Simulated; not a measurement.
**PaC2 (CaC2 type): from the first guess to the electronic structure**

Task: find the zero-pressure cell of PaC2 (CaC2 type) and describe its electrons. This structure was made by substitution into a known type, so it needn't be the compound's stable form.

Computed with an electronic-structure code (DFT PBEsol, scalar-relativistic, plane waves, PAW, unless a step's input says otherwise).

3 further runs of the same task are left out: 3 that didn't finish.

## Step 1: The structure to begin with

Symmetry: I4/mmm, No. 139, tetragonal system. Conventional cell: a = 3.705 Å, b = 3.705 Å, c = 6.076 Å, α = 90.00°, β = 90.00°, γ = 90.00°. Pa (site symmetry 4/mmm) is surrounded by 10 C at 2.47 to 2.68 Å. Around C (site symmetry 4mm) lie 1 C at 1.14 Å.

Coordinates:

```xyz
3
Lattice="-1.8524 1.8524 3.0381 1.8524 -1.8524 3.0381 1.8524 1.8524 -3.0381" Properties=species:S:1:pos:R:3 pbc="T T T"
Pa    0.0000    0.0000    0.0000
C     0.0000    0.0000    2.4669
C     0.0000    0.0000    3.6093
```

The moments start at Pa 2.00 μB.

## Step 2: The first run (PBEsol, 8×8×8 mesh)

input.yaml

```yaml
crystal:
  lattice:
    - [-1.8523861441, 1.8523861441, 3.038103753]
    - [1.8523861441, -1.8523861441, 3.038103753]
    - [1.8523861441, 1.8523861441, -3.038103753]
  atoms:
    - { symbol: Pa, position: [0.0, 0.0, 0.0], spin: 2.0 }
    - { symbol: C, position: [0.406, 0.406, 0.0] }
    - { symbol: C, position: [0.594, 0.594, 0.0] }
basis:
  ecutwfc: 420
  ecutrho_ratio: 4
kpoints:
  mp_grid: { grid: [8, 8, 8] }
hamiltonian:
  xc: pbesol
scf:
  occupations: { method: gaussian, width: 0.05 }
output:
  forces: true
  stress: true
  eigenvalues: true
  populations: true
magnetization:
  spin_polarized: true
```

Log (excerpt; [...] marks lines left out):

```text
Warning: RAYON_NUM_THREADS=4 ignored (pool sized by the plan → 4); use --threads N
Pa: projections on atomic orbitals take those of the free atom [Xe 4f14 5d10] 5f2 6s2 6p6 6d1 7s2, of charge +0.00 (hamiltonian.pseudopotentials.projection_atoms); the dataset's partial waves leave at most 6.5e-5 of an orbital's norm unspanned inside its sphere
band count auto-derived: 20 (N_el = 21.0; filled up to band 11; 16 by the electrons, moments and atoms)
[...]
Pseudopotentials: kind: paw
Pseudopotential: Pa, paw, valence charge 13, recommended cutoff 420 eV (normal), Pa.paw
Pseudopotential: C, paw, valence charge 4, recommended cutoff 420 eV (normal), C.paw
Functional definition: PBEsol
[...]
Crystal: 3 atoms, lattice volume = 41.699 Å³
[...]
WARN: the starting moments were not kept: the SCF closed with an absolute magnetisation of 5.1e-5 μB, where they sum to 2 μB in size (1 site). That is at most 0.1 of that sum. Measured as dr2_m measures the in/out step, that magnetisation stands 6.0e-10 eV from none, at or under the [...]
Fermi energy:    15.143092 eV
[...]
--- Forces (eV/Å), atoms counted from 1 ---
  atom   1  Pa     0.00000000     0.00000000     0.00000000
  atom   2  C      0.00000000    -0.00000000   -17.92193576
  atom   3  C      0.00000000     0.00000000    17.92193576
[...]
--- Stress (GPa, compression-positive) ---
      -11.383885       0.000000       0.000000
        0.000000     -11.383885       0.000000
       -0.000000       0.000000      66.182175
  P = ⅓ Tr σ = 14.4715 GPa (144.715 kbar)
--- Band table (eV; the first three rows and the last of 118) ---
  k-point 0 ↑: bands = ["-26.8658", "-3.0668", "-3.0668", "-2.8400", "-1.4247", "8.9026", "9.8997", "10.3970", "10.3970", "14.4071", "14.4071", "14.7506", "15.2512", "16.5080", "16.6378", "16.6378", "17.3655", "17.3830", "17.3830", "17.8696"]
[...]
--- Löwdin populations: 3 sites ---
  site symbol       q [e]    m [muB]
     0     Pa     12.6684    -0.0000
     1      C      4.1285    -0.0000
     2      C      4.1285    -0.0000
  spilling = 0.003555 (of n_electrons = 21.000000)
```

Wall time 15 s (4 threads of an x86-64 CPU, shared host); peak memory 0.47 GiB.

In short: volume 13.900 Å³/atom, pressure 14.47 GPa, no gap, no moment left.

## Step 3: Shape and atoms relaxed at this volume (PBEsol, 8×8×8 mesh)

input.yaml: that of step 2 with these lines changed.

```diff
@@ -6,3 +6,3 @@
   atoms:
-    - { symbol: Pa, position: [0.0, 0.0, 0.0], spin: 2.0 }
+    - { symbol: Pa, position: [0.0, 0.0, 0.0], spin: 0.05 }
     - { symbol: C, position: [0.406, 0.406, 0.0] }
@@ -18,2 +18,3 @@
   occupations: { method: gaussian, width: 0.05 }
+  lower_state_search: "off"
 output:
@@ -25 +26,11 @@
   spin_polarized: true
+relax:
+  f_tol: 0.04
+  max_steps: 40
+  cell: { stress_tol: 0.4, fix: [volume] }
+checkpoint:
+  read: start.run
+  write: ck
+  compress: false
+  write_wavefunctions: false
+  write_every: 100000
```

It reads its starting density from start.run, saved by an earlier run on this cell.

Log:

```text
Warning: checkpoint.read: spin seed differs: saved f585175c40f3…, current f586ef76afa8…; the loaded state replaces the seed-built initial guess (but the starting_ns of a DFT+U solve that opens without the state's occupation matrices), so the run may converge into the producing seed's basin, or, where the symmetry group that follows from this deck's starting moments and starting_ns does not hold the saved magnetisation, lose that magnetisation at its first build. Where atoms have moved since the state was saved, this difference can also decide whether moments are moved with them. A self-consistent run of this deck without the state starts from its starting moments and, under a DFT+U term, its starting_ns
Warning: RAYON_NUM_THREADS=4 ignored (pool sized by the plan → 4); use --threads N
Pa: projections on atomic orbitals take those of the free atom [Xe 4f14 5d10] 5f2 6s2 6p6 6d1 7s2, of charge +0.00 (hamiltonian.pseudopotentials.projection_atoms); the dataset's partial waves leave at most 6.5e-5 of an orbital's norm unspanned inside its sphere
band count auto-derived: 20 (N_el = 21.0; filled up to band 11; 15 by the electrons, moments and atoms)
Engine: dft, x86_64-unknown-linux-gnu
[... 4 set-up lines as earlier in the session ...]
  exchange = pbesol_x
  correlation = pbesol_c
Crystal: 3 atoms, lattice volume = 41.699 Å³
Basis set: ecut = 420 eV, 815 PW (Γ), exchange–correlation on 54×54×54 points (8 copies of the dense FFT grid, shifted against one another)
Bands: 20, of which v1, the nominal top of the filled ones, is band 11 counted from 1 (10 counted from 0)
Symmetry: 16 space group operations
Space group: I4/mmm (ITA 139), of the structure as read, at distance tolerance 3.5e-5 Å
Magnetic group: BNS 139.531 (UNI 1191), of the structure as read, at distance tolerance 3.5e-5 Å
k-points: 59 of 512
Non-local potential: Pa, projectors of the file, l = 0: 3, l = 1: 2, l = 2: 2, l = 3: 3
Non-local potential: C, projectors of the file, l = 0: 2, l = 1: 2, l = 2: 1
PAW form: soft (Blöchl's): semilocal exchange-correlation on the pseudo side does not see the compensation charge
PAW frozen core: Pa, regenerated for the run's functional, and the local potential with it (the file was generated under x = pbe(κ = 0.804, μ = 0.2195149727645171), c = pbe(β = 0.06672455060314922))
PAW frozen core: C, regenerated for the run's functional, and the local potential with it (the file was generated under x = pbe(κ = 0.804, μ = 0.2195149727645171), c = pbe(β = 0.06672455060314922))
PAW one-centre angular grid: Pa, 590 points (default); XC on 64 Gauss nodes
PAW one-centre angular grid: C, 110 points (default); XC on 64 Gauss nodes
Initial density: read from a saved state, or passed on in memory by an earlier SCF of this step, an earlier step, the calling program or the single point that the run made first
Stability of the state it starts from, as read at its close in the collinear treatment: not read negative (Ritz values of 1 − χ₀K, real part plus size of imaginary part, from 0.16 to 0.18, by its mixing steps under the symmetry group of the SCF that read it); its run was given moments
Starting moments: Σ|m| = 0.05 μB on 1 of 3 sites; this step starts from the density that it was given
Initial wavefunctions: pseudopotential atomic-orbital guess
Functional: x = pbesol(κ = 0.804, μ = 0.12345679012345678), c = pbesol(β = 0.046)
iter 1 solved again at ethr=5.83e-8 eV; its pass at ethr=3.10e-3 eV (dr2=1.22e-5 eV) is discarded
SCF iter   1: F=—  HF=-13959.442198 eV  |F-HF|=—  |Δ(HF+E_count)|=         —  Δρ=6.80e-7 (↑6.30e-7 ↓6.80e-7)  dr2=6.52e-10  dr2_m=1.14e-11  M=-0.000 μB ∫|m|=0.000 μB  β_m=0.30  ethr=5.83e-8  ⟨swp⟩=3.8  Hψ=17638  notcnv=0
eigensolver tolerance schedule: the retry pair's looser diagonalisation over-reported the residual by 18778.98 of it (diagonalisation noise at 0.55 of the residual, at the tolerance the schedule requests for it); recorded, not acted on — ethr = c·dr2/N_el stays at c = 1.0e-1
preconditioner: auto → Kerker (q_TF=auto, 2.434 Å⁻¹)  [metal: Δε(μ)=0.005 eV  Ē_g=12.136 eV  σ=0.050 eV  W_gap=0.06  n_scr=14 (ndim 8)  ℏωp=25.1 eV  f_vac=0.000  D(μ)=5.03/eV (n_scr^D=60)]
spin=Collinear: Kerker preconditioning applied to the charge; magnetization (m = ρ↑ − ρ↓) channel mixes plain (no charge-response kernel on spin).
SCF iter   2: F=-13959.442198 eV  HF=-13959.442198 eV  |F-HF|=8.91e-11  |Δ(HF+E_count)|=   3.38e-8  Δρ=5.00e-7 (↑3.84e-7 ↓5.00e-7)  dr2=2.89e-10  dr2_m=9.85e-12  M=-0.000 μB ∫|m|=0.000 μB  ethr=3.10e-12  ⟨swp⟩=7.2  Hψ=10040  notcnv=0
WARN: the starting moments were not kept: the SCF closed with an absolute magnetisation of 5.0e-5 μB, where they sum to 0.05 μB in size (1 site). That is at most 0.1 of that sum. Measured as dr2_m measures the in/out step, that magnetisation stands 5.6e-10 eV from none, at or under the dr2_threshold of 1.0e-7 eV: it is no larger than a step whose dr2_m would equal this threshold. The system may hold no moment; this SCF shows only that its start led to no more than that. This SCF took its magnetisation from a saved state (the deck's checkpoint.read, a session's seed or a resume), or from the single point or search that the run made first, and not from the starting moments. Where the run's atoms have moved since that state, how it is taken is a key of its own (checkpoint.density_extrapolation: follow_atoms, where typed, takes the whole of its magnetisation to them with its atoms, but for some exceptions; the density_extrapolation keyword of a session's seed is the same key). To be rid of a resumed run's state, run its deck in a fresh run directory. To be rid of the state of a single point that the run made first, give starting moments in the input or, where a deck that gives them still makes one, type scf.lower_state_search: off. To try another start, run it without that state.
SCF 1 converged in 2 iterations: F = -13959.442198 eV  dr2 = 2.89e-10
relax step   1: F+E_penalty+E_count = -13959.44219849 eV  Δ(F+E_penalty+E_count) = +0.000e0 eV  max|allowed force component| = 1.792e1 eV/Å  Δτ_max = 0.0000 Å  P = +14.472 GPa  Ω = 41.699 Å³  fix = [volume]  reactions: volume +14.472 GPa  (2 SCF iters, dr2 threshold 1.00e-7 eV, accepted)
[... 18 lines left out ...]
relax step   2: F+E_penalty+E_count = -13960.90453570 eV  Δ(F+E_penalty+E_count) = -1.462e0 eV  max|allowed force component| = 3.539e0 eV/Å  Δτ_max = 0.0673 Å  P = -6.369 GPa  Ω = 41.699 Å³  energy of the carried Pulay correction = +2.629e-17 eV  fix = [volume]  reactions: volume -6.369 GPa  (9 SCF iters, dr2 threshold 3.00e-7 eV, accepted)
[... 11 lines left out ...]
relax step   3: F+E_penalty+E_count = -13960.99718514 eV  Δ(F+E_penalty+E_count) = -9.265e-2 eV  max|allowed force component| = 1.459e0 eV/Å  Δτ_max = 0.0178 Å  P = -9.551 GPa  Ω = 41.699 Å³  energy of the carried Pulay correction = +2.629e-17 eV  fix = [volume]  reactions: volume -9.551 GPa  (6 SCF iters, dr2 threshold 3.00e-7 eV, accepted)
[... 11 lines left out ...]
relax step   4: F+E_penalty+E_count = -13961.02060782 eV  Δ(F+E_penalty+E_count) = -2.342e-2 eV  max|allowed force component| = 3.058e-3 eV/Å  Δτ_max = 0.0157 Å  P = -11.886 GPa  Ω = 41.699 Å³  energy of the carried Pulay correction = +2.629e-17 eV  fix = [volume]  reactions: volume -11.886 GPa  (6 SCF iters, dr2 threshold 3.00e-7 eV, accepted)
[... 7 lines left out ...]
relax step   5: F+E_penalty+E_count = -13961.02061549 eV  Δ(F+E_penalty+E_count) = -7.663e-6 eV  max|allowed force component| = 6.158e-4 eV/Å  Δτ_max = 0.0000 Å  P = -11.878 GPa  Ω = 41.699 Å³  energy of the carried Pulay correction = +2.629e-17 eV  fix = [volume]  reactions: volume -11.878 GPa  (2 SCF iters, dr2 threshold 3.00e-7 eV, accepted)
[... 9 lines left out ...]
relax step   6: F+E_penalty+E_count = -13961.02069116 eV  Δ(F+E_penalty+E_count) = -7.567e-5 eV  max|allowed force component| = 2.593e-3 eV/Å  Δτ_max = 0.0007 Å  P = -11.759 GPa  Ω = 41.699 Å³  energy of the carried Pulay correction = -3.943e-17 eV  fix = [volume]  reactions: volume -11.759 GPa  (4 SCF iters, dr2 threshold 3.00e-7 eV, accepted)
[... 10 lines left out ...]
relax step   7: F+E_penalty+E_count = -13961.02060695 eV  Δ(F+E_penalty+E_count) = +8.420e-5 eV  max|allowed force component| = 3.413e-3 eV/Å  Δτ_max = 0.0000 Å  P = -11.794 GPa  Ω = 41.699 Å³  fix = [volume]  reactions: volume -11.794 GPa  stress off target by 1.38e-1 GPa on what of the cell is left free  SCF on the basis re-selected at this cell (its energy is not comparable with the rows above)  (4 SCF iters)
basis re-selected at this cell: Δ(F+E_penalty+E_count) = +8.420e-5 eV, ΔP = -0.035 GPa vs the last step (what re-selecting the basis moved, of the pressure what is left beyond the Pulay correction that the steps carried, after the strain that the cell walked since its last selection, with what the two solves' SCF thresholds leave and, on support functions, any second-order correction that the steps lacked; it is no measure of the basis error at this ecutwfc). This SCF's stress stands 1.38e-1 GPa from its target on what of the cell is left free (relax.cell.stress_tol is 4.00e-1 GPa) and its largest allowed force component is 3.41e-3 eV/Å (relax.f_tol is 4.00e-2 eV/Å): within both
SCF converged after 4 iterations
Magnetization: -0.0000 μB (10.5000 up, 10.5000 down)
Absolute magnetization: 0.0000 μB (∫|ρ↑−ρ↓|, with the PAW one-centre terms)
Spin contamination: 0.0000 ħ² per cell (⟨S²⟩ above its minimum at these occupations)
Per-site moments (μB) at R_I (Å): [(-3.8708933498614845e-7, 0.990141816189865), (3.431159473699404e-8, 0.5630805773774304), (3.431159471956654e-8, 0.5630805773774304)]
Free energy (F): -13961.020607 eV
Harris-Foulkes:  -13961.020607 eV  (|F-HF|=1.66e-10)
Internal energy: -13961.017046 eV  (E = F + TS)
E sigma→0 (E₀):  -13961.018827 eV
Entropy (-TS):   -0.003561 eV (-1.187 meV/atom)
Fermi energy:    14.852254 eV
--- Per-component energies (eV) ---
  E_band       = 51.038241
  E_kinetic    = 422.175487
  E_local      = -491.301356  (includes V_loc(G=0)·N_el)
  E_nonlocal   = 243.971716
  E_hartree    = 143.605356
  E_xc         = -329.224119
  E_vxc        = -296.958342  (∫ρ·V_xc dr)
  E_paw        = -12469.409012  (= ΣΔE_a)
  E_vpaw       = -114.060137  (= ΣTr[D̂ρ^β])
  E_aug_tail   = 0.000018  (compensation charges beyond the density's cutoff)
  E_ewald      = -1481.035099
  E_core_change = 0.199963  (= ΣΔE_core)
  E_smearing   = -0.003561  (= −TS)
  E_closure    = 0.000000  (closes the sum)
  Σ components = -13961.020607   (vs F -13961.020607, Δ=0.00e0)
--- Forces (eV/Å), atoms counted from 1 ---
  atom   1  Pa     0.00000000     0.00000000     0.00000000
  atom   2  C      0.00000000    -0.00000000    -0.00341297
  atom   3  C     -0.00000000    -0.00000000     0.00341297
  max |Σ_I F_I| component: 2.78e-17 eV/Å
--- Stress (GPa, compression-positive) ---
      -11.862886      -0.000000      -0.000000
       -0.000000     -11.862886      -0.000000
       -0.000000       0.000000     -11.656227
  P = ⅓ Tr σ = -11.7940 GPa (-117.940 kbar)
--- Band table (eV; the first three rows and the last of 118) ---
  k-point 0 ↑: bands = ["-26.8622", "-3.0130", "-3.0130", "-2.8881", "-0.0981", "9.1005", "9.4517", "11.5134", "11.5134", "13.7461", "13.7461", "14.7561", "15.2387", "16.4863", "16.6268", "16.6268", "17.6659", "17.6659", "17.6757", "17.9072"]
  k-point 1 ↑: bands = ["-26.8448", "-3.4810", "-3.1341", "-2.9451", "0.5555", "9.1445", "9.3514", "10.5944", "11.5253", "13.0657", "14.2878", "15.1084", "15.7348", "16.4177", "16.6767", "16.8489", "16.8597", "17.9069", "18.0420", "18.4053"]
  k-point 2 ↑: bands = ["-26.8030", "-4.0457", "-3.4146", "-3.0831", "1.0832", "9.2490", "9.3273", "10.2830", "11.7006", "12.1001", "15.1657", "15.5519", "16.0181", "16.2407", "16.4491", "17.1289", "17.1336", "18.8454", "19.2668", "19.3665"]
  k-point 58 ↓: bands = ["-26.8048", "-4.1238", "-3.2912", "-3.2912", "0.1513", "9.8559", "11.4864", "11.4864", "12.0398", "13.1814", "15.8941", "16.0439", "16.1049", "16.1049", "16.1712", "17.2826", "17.2826", "18.9204", "18.9204", "19.6916"]
--- Relaxed structure (6 steps of the walk, 6 accepted, 1 SCFs on fresh bases) ---
  F+E_penalty+E_count = -13961.02060695 eV   max|allowed force component| = 3.413e-3 eV/Å   (the final SCF, on the basis selected at the relaxed cell)
  cell:  # Å, volume = 41.6990 Å³
    - [-1.838889025213036, 1.838889025213036, 3.0828657087965583]
    - [1.838889025213036, -1.838889025213036, 3.0828657087965583]
    - [1.838889025213036, 1.838889025213036, -3.0828657087965583]
  atoms:
    - { symbol: Pa, position: [-1.1895601781373223e-20, -1.1895601781372725e-20, 4.949415668701127e-34] }
    - { symbol: C, position: [0.3893039826507597, 0.3893039826507597, 1.0026328774629356e-36] }
    - { symbol: C, position: [0.6106960173492401, 0.6106960173492401, -8.30315387585797e-35] }
--- Löwdin populations: 3 sites ---
  site symbol       q [e]    m [muB]
     0     Pa     12.6455    -0.0000
     1      C      4.1482     0.0000
     2      C      4.1482     0.0000
  spilling = 0.002770 (of n_electrons = 21.000000)
```

It took 38 s on 4 threads of an x86-64 CPU, shared host; peak memory 0.45 GiB.

Relaxation path:

| step | energy from step 1 (meV/atom) | largest force component (eV/Å) | pressure (GPa) | volume (Å³/atom) |
| --- | --- | --- | --- | --- |
| 1 | 0.0 | 17.922 | 14.47 | 13.900 |
| 2 | -487.4 | 3.539 | -6.37 | 13.900 |
| 3 | -518.3 | 1.459 | -9.55 | 13.900 |
| 4 | -526.1 | 0.003 | -11.89 | 13.900 |
| 5 | -526.1 | 0.001 | -11.88 | 13.900 |
| 6 | -526.2 | 0.003 | -11.76 | 13.900 |
| 7 | -526.1 | 0.003 | -11.79 | 13.900 |

Step 1 is the start. Step 7 repeats the geometry before it on a plane-wave basis chosen anew for the final cell, which leaves the energy as it was.

Read off: volume 13.900 Å³/atom, pressure -11.79 GPa, metallic, no moment left.

(Continued in part 2 of 3.)
